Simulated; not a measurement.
**C2H5FGeSi: vertical energies of changing the electron count**

What does it cost to change the electron count of C2H5FGeSi? Wanted for C2H5FGeSi: vertical energies of changing the electron count.

Computed with an electronic-structure code through its Python package. Level of theory: Hartree-Fock/def2-SVPD.

## 1. The structure

Bond lengths: F1–C2 1.373 Å, C2–C3 1.434 Å, C2–Ge4 1.834 Å, C3–Ge4 1.757 Å, Ge4–Si5 2.359 Å, C3–H6 1.118 Å, Ge4–H7 1.535 Å, Si5–H8 1.425 Å, Si5–H9 1.534 Å, Si5–H10 1.455 Å. Angles (14 of 18 angles, heavy atoms first): F1–C2–C3 145.8°, F1–C2–Ge4 150.4°, C3–C2–Ge4 63.7°, C2–C3–Ge4 69.3°, C2–Ge4–C3 47.0°, C2–Ge4–Si5 104.9°, C3–Ge4–Si5 114.1°, C2–C3–H6 147.2°, Ge4–C3–H6 143.5°, C2–Ge4–H7 105.6°, C3–Ge4–H7 125.1°, Si5–Ge4–H7 119.4°, Ge4–Si5–H8 110.8°, Ge4–Si5–H9 108.6°.

The script holds or builds the structure itself.

## 2. The script

The input, ip_c2h5fgesi.py:

```python
from dataclasses import dataclass

import dft


@dataclass(frozen=True)
class Options:
    basis_set: str = "def2-SVPD"
    functional: str = "hf"


cfg = Options()


def single_point(molecule, charge=0, unpaired=0):
    calc = molecule.calculation().basis(gaussian=cfg.basis_set).functional(cfg.functional)
    if charge:
        calc = calc.charge(charge)
    if unpaired:
        calc = calc.spin("collinear", total=unpaired)
    return calc.run(threads=1).report["free_energy_ev"]

GEOMETRY = """
F    -0.03400   -2.81160    0.33560
C     0.54260   -1.57080    0.22390
C     1.53700   -0.67430    0.73690
Ge    0.72600    0.02910   -0.65410
Si   -1.22380    1.24400   -0.11780
H     2.34780   -0.50000    1.48730
H     1.00980   -0.33410   -2.11860
H    -2.39130    0.46880   -0.37700
H    -1.17430    1.61600    1.36980
H    -1.25660    2.48170   -0.88290
"""

geometry = dft.Crystal.molecule()
for line in GEOMETRY.strip().splitlines():
    symbol, *xyz = line.split()
    geometry = geometry.atom(symbol, [float(v) for v in xyz])

parent = single_point(geometry, 0, 0)
cation = single_point(geometry, 1, 1)
print(f"E(N)   = {parent:.5f} eV")
print(f"E(N-1) = {cation:.5f} eV  (1 unpaired)")
print(f"vertical ionisation energy {cation - parent:.3f} eV")
anion = single_point(geometry, -1, 1)
print(f"E(N+1) = {anion:.5f} eV  (1 unpaired)")
print(f"vertical electron affinity {parent - anion:.3f} eV" + ("" if anion < parent else " (unbound in this basis)"))
print(f"fundamental gap IP - EA = {cation + anion - 2 * parent:.3f} eV")
```

## 3. The run

The run is started by

```console
> python ip_c2h5fgesi.py
```

Standard output:

```text
E(N)   = -69164.00866 eV
E(N-1) = -69155.76757 eV  (1 unpaired)
vertical ionisation energy 8.241 eV
E(N+1) = -69162.92056 eV  (1 unpaired)
vertical electron affinity -1.088 eV (unbound in this basis)
fundamental gap IP - EA = 9.329 eV
```

It took 2.5 min on 1 thread of Intel Xeon Platinum 8259CL at 2.50GHz (Skylake/Cascade Lake), shared host; peak memory 0.96 GiB.

Lines on the test bed's own set-up are left out of the output.

## 4. The runs side by side

The 3 runs, in the order started:

```csv
run,system,unpaired or total moment,energy (eV),<S²>,SCF cycles,CPU time (s)
1,C2H5FGeSi,not set,-69164.0087,0.00,13,3.9
2,"C2H5FGeSi, charge +1",1,-69155.7676,0.78,98,55
3,"C2H5FGeSi, charge -1",1,-69162.9206,0.89,228,92
```

Totals carry meaning only in balanced differences at one level of theory.

## 5. Summary of results

| quantity | value |
| --- | --- |
| vertical ionisation energy | 8.241 eV |
| vertical electron affinity | -1.088 eV |
| runs compared | 3 |

In words: The ionisation energy is a difference of two total energies at the neutral geometry. The added electron isn't bound in this basis, so the negative affinity reflects the basis as much as the molecule. At this unrelaxed geometry removing an electron costs 8.24 eV and an added one is unbound in this basis (by 1.09 eV). Caveats:
- The geometry is a force-field or estimated start, not a minimum of this method, and the basis set is short of its limit. All parts are taken at fixed geometry, without zero-point energy. At an unrelaxed start these energies can be a whole eV from those at the minimum, and a small affinity can change sign.
- A negative electron affinity means that the anion is unbound here; its size hangs on the basis and tends to about zero as the basis grows, and so does its part in any gap built on it.
